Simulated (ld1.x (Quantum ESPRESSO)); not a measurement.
# A TM potential for Cm, from input to tests

Aim: build the potential from the settings below, then test how well it stands in for the atom: other configurations, scattering, ghost states and the plane-wave cutoff that it needs.

Method: ld1.x (Quantum ESPRESSO) 7.5, LDA (PW92), scalar-relativistic.

### 1 The atom and the settings

Typed settings, in words:

| Quantity | Value |
| --- | --- |
| element | curium (Cm, Z = 96) |
| type | norm-conserving Troullier–Martins (Kleinman–Bylander form) |
| frozen core | [Rn] |
| valence charge | 10 |
| reference configuration | 5f7 6d1 7s2 7p0 |
| partial waves | 7s (bound): rc 2.70 bohr; 7p (bound, empty): rc 4.20 bohr; 6d (bound): rc 3.10 bohr; 5f (bound): rc 0.95 bohr |
| local potential | all-electron potential smoothed inside 0.90 bohr (lloc = -1) |
| core correction | a·sin(br)/r model core, default radius (core density twice the valence density) |

The nodes and maxima of the atom's own shells, from an earlier all-electron run, set the scale for the radii.

All-electron outer shells of the reference configuration (LDA (PW92), scalar-relativistic, ld1.x):

| shell | level (eV) | outermost node (bohr) | outermost maximum (bohr) |
| --- | --- | --- | --- |
| 6s | -56.28 | 0.71 | 1.23 |
| 6p | -26.10 | 0.82 | 1.49 |
| 5f | -6.92 | 0.40 | 0.91 |
| 7s | -4.70 | 1.60 | 3.23 |
| 6d | -2.18 | 0.98 | 2.25 |
| 7p | -1.18 | 2.06 | 4.76 |

### 2 Generation

File Cm.in:

```
 &input
   title='Cm', zed=96., rel=1, dft='PW', iswitch=3,
   config='[Rn] 5f7 6d1 7s2 7p0',
   nld=4, rlderiv=4.55, eminld=-3.0, emaxld=5.0, deld=0.02
 /
 &inputp
   pseudotype=2, tm=.true., lloc=-1, rcloc=0.90,
   nlcc=.true.,
   file_pseudopw='Cm.UPF', file_wfcaegen='ae.wfc', file_wfcncgen='nc.wfc', file_beta='beta', file_chi='chi'
 /
4
7S  1  0   2.00   0.00  2.70  2.70  0.0
7P  2  1   0.00   0.00  4.20  4.20  0.0
6D  3  2   1.00   0.00  3.10  3.10  0.0
5F  4  3   7.00   0.00  0.95  0.95  0.0
 &test
   configts(1)='5f7 6d1 7s2 7p0'
 /
```

On the command line:

```bash
$ ld1.x < Cm.in > Cm.out
```

The output, Cm.out (without the banner and most projector matrices):

```text
     Program LD1 v.7.5
     --------------------------- All-electron run ----------------------------

     Cm
     scalar relativistic calculation

     atomic number is 96.00
     dft =PW   lsd =0 sic =0 latt =0  beta=0.20 tr2=1.0E-14
     Exchange-correlation= PW
                           (   1   4   0   0   0   0   0)
     mesh =1295 r(mesh) = 100.54967 a.u. xmin = -7.00 dx = 0.01250
     1 Ry =  13.60569312 eV, c = 137.03599908

     n l     nl                  e(Ry)          e(Ha)          e(eV)
     1 0     1S 1( 2.00)     -9473.3303     -4736.6652   -128891.2250
     2 0     2S 1( 2.00)     -1800.9668      -900.4834    -24503.4014
     2 1     2P 1( 6.00)     -1471.4554      -735.7277    -20020.1701
     3 0     3S 1( 2.00)      -461.1002      -230.5501     -6273.5884
     3 1     3P 1( 6.00)      -370.6570      -185.3285     -5043.0459
     4 0     4S 1( 2.00)      -120.5525       -60.2762     -1640.1999
     4 1     4P 1( 6.00)       -91.0857       -45.5428     -1239.2836
     3 2     3D 1(10.00)      -297.6767      -148.8384     -4050.0984
     5 0     5S 1( 2.00)       -27.5223       -13.7612      -374.4603
     5 1     5P 1( 6.00)       -18.1851        -9.0925      -247.4207
     4 2     4D 1(10.00)       -63.3564       -31.6782      -862.0084
     6 0     6S 1( 2.00)        -4.1367        -2.0683       -56.2826
     5 2     5D 1(10.00)        -8.8955        -4.4477      -121.0291
     4 3     4F 1(14.00)       -34.5922       -17.2961      -470.6504
     6 1     6P 1( 6.00)        -1.9186        -0.9593       -26.1036
     5 3     5F 1( 7.00)        -0.5088        -0.2544        -6.9222
     6 2     6D 1( 1.00)        -0.1600        -0.0800        -2.1767
     7 0     7S 1( 2.00)        -0.3458        -0.1729        -4.7047
     7 1     7P 1( 0.00)        -0.0868        -0.0434        -1.1813

     final scf error:  3.1E-15 reached in  37 iterations

     Etot =  -62420.739493 Ry,  -31210.369746 Ha, -849277.426047 eV

     Ekin =   74968.226537 Ry,   37484.113269 Ha, 1019994.684240 eV
     Encl = -159461.750603 Ry,  -79730.875301 Ha,-2169587.643554 eV
     Eh   =   23062.558581 Ry,   11531.279291 Ha,  313782.094689 eV
     Exc  =    -989.774009 Ry,    -494.887004 Ha,  -13466.561421 eV

     normalization and overlap integrals

     s(1S/1S) =  1.000000  <r> =   0.0128  <r2> =    0.0002  r(max) =   0.0075
     s(2S/2S) =  1.000000  <r> =   0.0537  <r2> =    0.0034  r(max) =   0.0450
     s(2P/2P) =  1.000000  <r> =   0.0507  <r2> =    0.0032  r(max) =   0.0392
     s(3S/3S) =  1.000000  <r> =   0.1386  <r2> =    0.0220  r(max) =   0.1285
     s(3P/3P) =  1.000000  <r> =   0.1439  <r2> =    0.0241  r(max) =   0.1318
     s(4S/4S) =  1.000000  <r> =   0.2988  <r2> =    0.1007  r(max) =   0.2860
     s(4P/4P) =  1.000000  <r> =   0.3240  <r2> =    0.1191  r(max) =   0.3082
     s(3D/3D) =  1.000000  <r> =   0.1312  <r2> =    0.0201  r(max) =   0.1079
     s(5S/5S) =  1.000000  <r> =   0.6123  <r2> =    0.4191  r(max) =   0.5831
     s(5P/5P) =  1.000000  <r> =   0.6921  <r2> =    0.5376  r(max) =   0.6526
     s(4D/4D) =  1.000000  <r> =   0.3353  <r2> =    0.1292  r(max) =   0.3082
     s(6S/6S) =  1.000000  <r> =   1.3421  <r2> =    2.0130  r(max) =   1.2345
     s(5D/5D) =  1.000000  <r> =   0.8044  <r2> =    0.7346  r(max) =   0.7303
     s(4F/4F) =  1.000000  <r> =   0.3276  <r2> =    0.1250  r(max) =   0.2653
     s(6P/6P) =  1.000000  <r> =   1.6827  <r2> =    3.1942  r(max) =   1.4891
     s(5F/5F) =  1.000000  <r> =   1.2317  <r2> =    1.8800  r(max) =   0.9145
     s(6D/6D) =  1.000000  <r> =   3.1701  <r2> =   12.2592  r(max) =   2.2494
     s(7S/7S) =  1.000000  <r> =   3.7917  <r2> =   16.2983  r(max) =   3.2322
     s(7P/7P) =  1.000000  <r> =   5.8304  <r2> =   39.1673  r(max) =   4.7619

     ------------------------ End of All-electron run ------------------------

     --------------------- Generating NC pseudopotential ---------------------

      Generating local potential from pseudized AE potential:
      Matching radius rcloc =   0.9000

      Local pseudo, rcloc= 0.892 Estimated cut-off energy=    31.27 Ry

      Computing core charge for nlcc:

       r > 2.04 : true rho core
       r < 2.04 : rho core = a sin(br)/r    a=   3.38  b=   1.29

      Integrated core pseudo-charge :   7.20

      Wfc   7S  rcut= 2.680  Using Troullier-Martins method

      Wfc   7P  rcut= 4.202  Using Troullier-Martins method

      Wfc   6D  rcut= 3.113  Using Troullier-Martins method

      Wfc   5F  rcut= 0.961  Using Troullier-Martins method

     ------------------- End of pseudopotential generation -------------------

     [... the all-electron block is printed once more ...]


     Computing logarithmic derivative in   4.55817
     Computing logarithmic derivative in   4.55817
     Computing the partial wave expansion
     R is outside the sphere for l=    0 j= 0.00
     R is outside the sphere for l=    1 j= 0.00
     R is outside the sphere for l=    2 j= 0.00
     R is outside the sphere for l=    3 j= 0.00

     ---------------------- Testing the pseudopotential ----------------------

     Cm
     scalar relativistic calculation

     atomic number is 96.00   valence charge is 10.00
     dft =PW   lsd =0 sic =0 latt =0  beta=0.20 tr2=1.0E-14
     mesh =1295 r(mesh) = 100.54967 xmin = -7.00 dx = 0.01250

     n l     nl             e AE (Ry)        e PS (Ry)    De AE-PS (Ry)
     4 3     5F   1( 7.00)       -0.50877       -0.50838       -0.00039
     3 2     6D   1( 1.00)       -0.15998       -0.15998       -0.00000
     1 0     7S   1( 2.00)       -0.34579       -0.34579       -0.00000
     2 1     7P   1( 0.00)       -0.08682       -0.08682       -0.00000

     eps = 8.2E-15  iter =  7

     Etot =  -62420.739493 Ry,  -31210.369746 Ha, -849277.426047 eV
     Etotps =   -60.925872 Ry,     -30.462936 Ha,    -828.938721 eV

     Ekin =     109.566616 Ry,      54.783308 Ha,    1490.729749 eV
     Encl =    -212.119213 Ry,    -106.059607 Ha,   -2886.028918 eV
     Ehrt =      52.009995 Ry,      26.004998 Ha,     707.632033 eV
     Ecxc =     -18.285982 Ry,      -9.142991 Ha,    -248.793455 eV
     (Ecc =      -6.132316 Ry,      -3.066158 Ha,     -83.434410 eV)
     Epseu=       7.902712 Ry,       3.951356 Ha,     107.521870 eV

     ---------------------- End of pseudopotential test ----------------------
```

Wall time 3.8 s (1 thread of Neoverse-V1, shared host). (Generation and the later configuration tests together.)

All-electron and pseudo partial waves u(r) = r·R(r), from the program's wave files:

| r (bohr) | 7s AE | 7s PS | 5f AE | 5f PS |
| --- | --- | --- | --- | --- |
| 0.210 | -0.1161 | 0.0259 | -0.4975 | 0.0412 |
| 0.420 | 0.1411 | 0.0515 | 0.0773 | 0.3662 |
| 0.630 | 0.0830 | 0.0765 | 0.7234 | 0.7745 |
| 0.840 | -0.1686 | 0.1011 | 0.9575 | 0.9583 |
| 1.050 | -0.2782 | 0.1261 | 0.9433 | 0.9433 |
| 1.260 | -0.2312 | 0.1537 | 0.8340 | 0.8340 |
| 1.470 | -0.0988 | 0.1874 | 0.7036 | 0.7036 |
| 1.680 | 0.0594 | 0.2315 | 0.5812 | 0.5812 |
| 1.890 | 0.2094 | 0.2895 | 0.4757 | 0.4757 |
| 2.100 | 0.3357 | 0.3610 | 0.3883 | 0.3883 |
| 2.310 | 0.4339 | 0.4377 | 0.3170 | 0.3170 |
| 2.520 | 0.5046 | 0.5047 | 0.2594 | 0.2594 |
| 2.730 | 0.5513 | 0.5513 | 0.2129 | 0.2129 |
| 2.940 | 0.5780 | 0.5780 | 0.1753 | 0.1753 |
| 3.150 | 0.5885 | 0.5885 | 0.1448 | 0.1448 |
| 3.360 | 0.5864 | 0.5864 | 0.1200 | 0.1200 |
| 3.570 | 0.5746 | 0.5746 | 0.0998 | 0.0998 |
| 3.780 | 0.5556 | 0.5556 | 0.0832 | 0.0832 |
| 3.990 | 0.5316 | 0.5316 | 0.0695 | 0.0695 |
| 4.200 | 0.5041 | 0.5041 | 0.0582 | 0.0582 |
| 4.410 | 0.4745 | 0.4745 | 0.0489 | 0.0489 |
| 4.620 | 0.4437 | 0.4437 | 0.0411 | 0.0411 |
| 4.830 | 0.4127 | 0.4127 | 0.0346 | 0.0346 |
| 5.040 | 0.3820 | 0.3820 | 0.0292 | 0.0292 |
| 5.250 | 0.3521 | 0.3521 | 0.0246 | 0.0246 |
| 5.460 | 0.3233 | 0.3233 | 0.0208 | 0.0208 |

(Part 1 of 2 ends here.)
